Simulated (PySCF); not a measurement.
# W₂Te: structure of the triplet

The task is one start of a wider search on W₂Te: the triplet, built as linear. It is relaxed, tested by its Hessian and followed downhill if it is a saddle.

The runs use PySCF 2.14.0; PBE0, basis Te def2-SVP with ECP28, W def2-SVP with ECP60, scalar-relativistic core potentials, no spin–orbit coupling, density fitting.

**1. Where the work starts**

3 atoms, charge 0, spin multiplicity 3.

Bond lengths: Te1–W2 2.730 Å, Te1–W3 2.730 Å. Angles: W2–Te1–W3 180.0°.

Coordinates in bohr (charge 0 multiplicity 3):
```
Te    0.0000    0.0000    0.0000
W     0.0000    0.0000    5.1590
W     0.0000    0.0000   -5.1590
```

**2. Linear start, triplet: relaxation**

One driver script runs all steps and calls PySCF; scf.py shows how it sets up the SCF of each step. The optimiser is the driver's own. Before each start the driver seeks the lowest SCF state from one or more starting densities and follows internal instabilities, so scf.py alone need not reach the same state.

The program finds D∞h symmetry in the start, which this walk keeps. The walk stops when the largest gradient is under 0.0003 Eh/bohr and the energy has settled too.

File scf.py:

```python
from pyscf import gto, scf, dft
mol = gto.M(atom='''
Te     0.000000     0.000000     0.000000
W      0.000000     0.000000     2.730000
W      0.000000     0.000000    -2.730000''',
    basis={'Te': 'def2-SVP', 'W': 'def2-SVP'},
    ecp={'Te': 'def2-SVP', 'W': 'def2-SVP'},
    charge=0, spin=2)
mf = dft.UKS(mol, xc='PBE0')
mf.grids.atom_grid = (50, 194)
aux = {'Te': 'def2-universal-JKFIT', 'W': 'def2-universal-JKFIT'}
mf = mf.density_fit(auxbasis=aux)
mf.kernel()
```

The optimiser's trace:

| step | energy (Eh) | change (kJ/mol) | largest symmetric gradient (Eh/bohr) |
| --- | --- | --- | --- |
| 0 | -401.947558 | 0.00 | 0.01261 |
| 1 | -401.949092 | -4.03 | 0.00924 |
| 2 | -401.950175 | -6.87 | 0.00464 |
| 3 | -401.950382 | -7.41 | 0.00094 |
| 4 | -401.950392 | -7.44 | 0.00007 |

The walk ran for 12 s (4 threads, shared host).

Geometry (Å) and forces (eV/Å) at some steps, with the part that breaks the symmetry left in:

```
step 0
Te   0.000   0.000   0.000   0.000   0.000   2.009
W    0.000   0.000   2.730   0.000   0.000  -1.653
W    0.000   0.000  -2.730   0.000   0.000  -0.356
step 1
Te   0.000   0.000   0.000   0.000   0.000   1.994
W    0.000   0.000   2.693   0.000   0.000  -1.472
W    0.000   0.000  -2.693   0.000   0.000  -0.522
step 2
Te   0.000   0.000   0.000   0.000   0.000   1.881
W    0.000   0.000   2.600   0.000   0.000  -0.702
W    0.000   0.000  -2.600   0.000   0.000  -1.179
step 3
Te   0.000   0.000   0.000   0.000   0.000   1.926
W    0.000   0.000   2.631   0.000   0.000  -1.011
W    0.000   0.000  -2.631   0.000   0.000  -0.915
step 4
Te   0.000   0.000   0.000   0.000   0.000   1.919
W    0.000   0.000   2.626   0.000   0.000  -0.963
W    0.000   0.000  -2.626   0.000   0.000  -0.956
```

After 4 steps and 7.4 kJ/mol it ends at D∞h: Te–W 2.626 Å (×2); W–Te–W 180.0°. A gradient of 0.0373 Eh/bohr that breaks the symmetry is left: this electronic state wants a lower symmetry.

**3. Releasing the symmetry**

The geometry is nudged along the force that breaks the symmetry.

The program finds C∞v symmetry in the start, which may break.

Edit scf.py of step 2 so:

```diff
@@ -3,3 +3,3 @@
-Te     0.000000     0.000000     0.000000
-W      0.000000     0.000000     2.730000
-W      0.000000     0.000000    -2.730000''',
+Te    -0.000000    -0.000000     0.073904
+W     -0.000000    -0.000000     2.599418
+W      0.000000     0.000000    -2.651609''',
```

Steps of the walk:

| step | energy (Eh) | change (kJ/mol) | largest gradient (Eh/bohr) |
| --- | --- | --- | --- |
| 0 | -401.954751 | 0.00 | 0.00900 |
| 1 | -401.955153 | -1.06 | 0.00678 |
| 2 | -401.955789 | -2.73 | 0.00199 |
| 3 | -401.955857 | -2.90 | 0.00064 |
| 4 | -401.955865 | -2.93 | 0.00010 |
| 5 | -401.955865 | -2.93 | 0.00000 |

The walk took 16 s.

Geometry (Å) and forces (eV/Å) at some steps:

```
step 0
Te   0.000   0.000   0.074   0.000   0.000   0.411
W    0.000   0.000   2.599   0.000   0.000   0.051
W    0.000   0.000  -2.652   0.000   0.000  -0.463
step 1
Te   0.000   0.000   0.083   0.000   0.000   0.325
W    0.000   0.000   2.609   0.000   0.000   0.024
W    0.000   0.000  -2.670   0.000   0.000  -0.349
step 3
Te   0.000   0.000   0.121   0.000   0.000   0.033
W    0.000   0.000   2.645   0.000   0.000  -0.005
W    0.000   0.000  -2.745   0.000   0.000  -0.028
step 5
Te   0.000   0.000   0.127   0.000   0.000   0.000
W    0.000   0.000   2.650   0.000   0.000   0.000
W    0.000   0.000  -2.755   0.000   0.000   0.000
```

After 5 steps and 2.9 kJ/mol it ends at C∞v: Te–W 2.523 Å, Te–W 2.882 Å; W–Te–W 180.0°.

**4. Vibrations and properties at this point**

The point is checked on the finer grid, and tightened if its gradient asks for it. The Hessian and the dipole derivatives come from central differences of analytic gradients, with steps of 0.01 bohr.

Edit scf.py of step 3 so:

```diff
@@ -3,3 +3,3 @@
-Te    -0.000000    -0.000000     0.073904
-W     -0.000000    -0.000000     2.599418
-W      0.000000     0.000000    -2.651609''',
+Te    -0.000000    -0.000000     0.132445
+W     -0.000000    -0.000000     2.655544
+W      0.000000     0.000000    -2.749102''',
@@ -10 +10 @@
-mf.grids.atom_grid = (50, 194)
+mf.grids.atom_grid = (75, 302)
```

This SCF starts from the last density.

Log of the central SCF (cycles and frontier levels):

```text
init E= -401.955869689739
[... the frontier-level lines of each cycle are left out ...]
cycle= 1 E= -401.955869688675  delta_E= 1.06e-09  |g|= 3.69e-05  |ddm|= 0.00011
cycle= 2 E= -401.955869673015  delta_E= 1.57e-08  |g|= 0.00014  |ddm|= 0.000351
cycle= 3 E= -401.955869689861  delta_E= -1.68e-08  |g|= 6.22e-06  |ddm|= 0.00027
cycle= 4 E= -401.955869689891  delta_E= -2.91e-11  |g|= 1.2e-06  |ddm|= 1.37e-05
Extra cycle  E= -401.955869689892  delta_E= -1.02e-12  |g|= 2.6e-06  |ddm|= 8.05e-06
converged SCF energy = -401.955869689892  <S^2> = 6.039591  2S+1 = 5.0158114
```

The whole step took 37 s.

Geometry: C∞v; Te–W 2.523 Å, Te–W 2.882 Å; W–Te–W 180.0°.

Modes, for the most abundant isotopes:

```tsv
ω (cm⁻¹)	IR (km/mol)	μ (u)
39i	0.7	140.73
22i	0.5	140.73
63	13.8	174.57
222	34.1	146.72
```

2 modes are imaginary, the largest at 39i cm⁻¹: a saddle point, not a minimum.

The SCF density has lower symmetry than the nuclear frame, so the modes carry no labels; pairs that should be degenerate can split.

Properties at this point:

```yaml
Dipole_moment: 2.34 D
Highest_occupied_level: -4.71 eV
Lowest_empty_level: -3.54 eV
Rotational_constants: 0.006267 cm⁻¹
Zero-point_energy_real_modes: 1.7 kJ/mol
Principal_polarisabilities: 110.7, 113.9, 562.2 bohr³
Atomisation_energy_without_zero-point_energy: 447 kJ/mol
Principal_traceless_quadrupole_moments_about_the_centre_of_mass: -9.54, -4.51, 14.05 D Å
Spin_squared_⟨S²⟩: 6.040
```

Charges (e) and bond orders:

| atom | Mulliken | Löwdin | polar tensor | spin (Mulliken) | Mayer order to Te1 |
| --- | --- | --- | --- | --- | --- |
| Te1 | -0.25 | 0.38 | 0.56 | 0.26 | – |
| W2 | 0.18 | -0.18 | -0.12 | -3.91 | 1.89 |
| W3 | 0.07 | -0.20 | -0.44 | 5.65 | 0.50 |

Outer orbital energies (eV). α occupied: -7.34, -6.94, -6.02, -5.52, -5.52, -5.39, -5.27, -4.71; empty: -2.73, -2.06, -1.83, -1.51. β occupied: -16.51, -8.99, -7.64, -7.13, -7.01, -6.66, -6.57, -5.34; empty: -3.54, -2.84, -1.41, -0.67.

Mulliken populations on Te1 (outside its core potential): s 3.92, p 10.24, d 10.08.

**5. Leaving the saddle point**

The start is the last point, displaced along its most imaginary mode.

The program finds Cs symmetry in the start, which this walk keeps. The walk stops when the largest gradient is under 0.0003 Eh/bohr and the energy has settled too.

Edit scf.py of step 4 so:

```diff
@@ -3,3 +3,3 @@
-Te    -0.000000    -0.000000     0.132445
-W     -0.000000    -0.000000     2.655544
-W      0.000000     0.000000    -2.749102''',
+Te     0.176777    -0.176777     0.132454
+W     -0.066560     0.066560     2.655553
+W     -0.058280     0.058280    -2.749092''',
@@ -10 +10 @@
-mf.grids.atom_grid = (75, 302)
+mf.grids.atom_grid = (50, 194)
```

Energy and gradient, step by step:

| step | energy (Eh) | change (kJ/mol) | largest symmetric gradient (Eh/bohr) |
| --- | --- | --- | --- |
| 0 | -401.956664 | 0.00 | 0.00622 |
| 1 | -401.957060 | -1.04 | 0.00292 |
| 2 | -401.959799 | -8.23 | 0.00578 |
| 3 | -401.962247 | -14.66 | 0.00793 |
| 4 | -401.962681 | -15.80 | 0.01029 |
| 5 | -401.963693 | -18.46 | 0.00706 |
| 6 | -401.965233 | -22.50 | 0.00319 |
| 7 | -401.966920 | -26.93 | 0.00660 |
| 8 | -401.971470 | -38.87 | 0.01828 |
| 9 | -401.988251 | -82.93 | 0.03616 |
| 10 | -402.021959 | -171.43 | 0.05221 |
| 11 | -402.062061 | -276.72 | 0.02225 |
| 12 | -402.062741 | -278.51 | 0.01930 |
| 13 | -402.063014 | -279.22 | 0.02338 |
| 14 | -402.065529 | -285.83 | 0.00982 |
| 15 | -402.066530 | -288.45 | 0.00686 |
| 16 | -402.066989 | -289.66 | 0.00234 |
| 17 | -402.067149 | -290.08 | 0.00052 |
| 18 | -402.067170 | -290.13 | 0.00017 |
| 19 | -402.067171 | -290.14 | 0.00001 |

The walk took 63 s.

It settles in Cs symmetry, 290.1 kJ/mol below the start, after 19 steps: Te–W 2.535 Å, Te–W 3.152 Å, W–W 2.190 Å; Te–W–W 53.0°, Te–W–W 83.4°, W–Te–W 43.6°.

**6. Vibrations and properties at this point**

The same treatment as at the point before.

Edit scf.py of step 5 so:

```diff
@@ -3,3 +3,3 @@
-Te     0.176777    -0.176777     0.132454
-W     -0.066560     0.066560     2.655553
-W     -0.058280     0.058280    -2.749092''',
+Te     1.344573    -1.344573     0.398612
+W     -0.406185     0.406185     0.951525
+W     -0.541688     0.541688    -1.229909''',
@@ -10 +10 @@
-mf.grids.atom_grid = (50, 194)
+mf.grids.atom_grid = (75, 302)
```

Log of the central SCF (cycles and frontier levels):

```text
init E= -402.06720530044
[... the frontier-level lines of each cycle are left out ...]
cycle= 1 E= -402.067205299945  delta_E= 4.95e-10  |g|= 3.44e-05  |ddm|= 4.39e-05
cycle= 2 E= -402.067205282745  delta_E= 1.72e-08  |g|= 0.000191  |ddm|= 0.0002
cycle= 3 E= -402.067205300544  delta_E= -1.78e-08  |g|= 4.82e-06  |ddm|= 0.000168
cycle= 4 E= -402.067205300561  delta_E= -1.74e-11  |g|= 2.11e-06  |ddm|= 9.97e-06
Extra cycle  E= -402.067205300561  delta_E= 1.14e-13  |g|= 4.48e-06  |ddm|= 1.21e-05
converged SCF energy = -402.067205300561  <S^2> = 3.0722165  2S+1 = 3.6453897
```

The whole step ran for 65 s (4 threads, shared host).

Geometry: Cs; Te–W 2.537 Å, Te–W 3.125 Å, W–W 2.190 Å; Te–W–W 53.6°, Te–W–W 82.4°, W–Te–W 44.0°.

Harmonic modes (main isotopes):

```json
{"symmetry": "a'", "ω (cm⁻¹)": "53", "IR (km/mol)": "6.9", "μ (u)": "156.50"}
{"symmetry": "a'", "ω (cm⁻¹)": "212", "IR (km/mol)": "2.0", "μ (u)": "156.32"}
{"symmetry": "a'", "ω (cm⁻¹)": "254", "IR (km/mol)": "0.4", "μ (u)": "170.61"}
```

No imaginary mode, so this is a minimum.

Constants and moments:

```yaml
Dipole_moment: 2.44 D
Highest_occupied_level: -4.62 eV
Lowest_empty_level: -3.11 eV
Rotational_constants: 0.04682, 0.02267, 0.01527 cm⁻¹
Zero-point_energy: 3.1 kJ/mol
Principal_polarisabilities: 101.3, 132.2, 196.1 bohr³
Atomisation_energy_without_zero-point_energy: 740 kJ/mol
Principal_traceless_quadrupole_moments_about_the_centre_of_mass: -9.88, -2.28, 12.17 D Å
Entropy_at_298.15_K_and_1_bar_electronic_part_spin_only: 360.3 J/(mol K)
Heat_capacity_Cp_at_298.15_K: 56.5 J/(mol K)
Enthalpy_at_298.15_K_above_0_K: 14.78 kJ/mol
Rotational_symmetry_number: 1
Spin_squared_⟨S²⟩: 3.072
```

Populations by atom (charges in e):

```
atom  Mulliken  Löwdin  polar tensor  spin (Mulliken)  Mayer order to Te1
 Te1     -0.24    0.29         -0.44             0.64                   –
  W2      0.22   -0.23          0.25            -2.13                1.74
  W3      0.02   -0.07          0.18             3.49                0.52
```

Outer orbital energies (eV). α occupied: -7.66, -7.52, -7.27, -6.81, -6.69, -5.98, -5.46, -4.62; empty: -2.48, -1.99, -1.80, -1.31. β occupied: -16.13, -8.36, -7.76, -7.25, -7.16, -6.69, -6.58, -5.67; empty: -3.11, -2.48, -1.98, -0.98.

Mulliken populations on Te1 (outside its core potential): s 3.95, p 10.23, d 10.07.

**7. The points found, side by side**

| spin | group | bonds | imaginary modes (cm⁻¹) | ΔE (kJ/mol) | with zero-point energy |
| --- | --- | --- | --- | --- | --- |
| broken-symmetry (Ms = 1) | Cs | Te–W 2.537 Å, Te–W 3.125 Å, W–W 2.190 Å | none | 0.0 | 0.0 |
| broken-symmetry (Ms = 1) | C∞v (density of lower symmetry) | Te–W 2.523 Å, Te–W 2.882 Å | 39i, 22i | 292.3 | – |

**8. Results**

| quantity | value |
| --- | --- |
| minimum | broken-symmetry (Ms = 1), Cs |
| geometry | Te–W 2.537 Å, Te–W 3.125 Å, W–W 2.190 Å; Te–W–W 53.6°, Te–W–W 82.4°, W–Te–W 44.0° |
| wavenumbers (cm⁻¹) | 53 (a'), 212 (a'), 254 (a') |
| dipole moment | 2.44 D |
| highest occupied, lowest empty level (either spin) | -4.62, -3.11 eV |
| polar-tensor charge of Te1 | -0.44 e |
| zero-point energy | 3.1 kJ/mol |
| entropy at 298.15 K | 360.3 J/(mol K) |
| atomisation energy (no zero-point energy) | 740 kJ/mol |
| ⟨S²⟩ | 3.072 |

**Reading.** The linear start (D∞h) ends in a minimum of Cs symmetry, after a first stop at a second-order saddle point 292.3 kJ/mol higher, from which it was pushed off along an imaginary mode. The determinant is spin-contaminated (⟨S²⟩ = 3.07 against 2.00), so it is no pure spin state. In the infrared the band at 53 cm⁻¹ (a') leads. Only this shape and spin were tried, so other structures or states may lie lower. The determinant is spin-contaminated (⟨S²⟩ = 3.07, pure value 2.00). The soft modes, below some 90 cm⁻¹, carry numerical noise of tens of cm⁻¹, and the entropy with them. Open d and f shells are described by one determinant, and the ground state may have another occupation or spin. Spin–orbit coupling, left out here, can matter for elements this heavy.

The search up to here took 4.1 min.
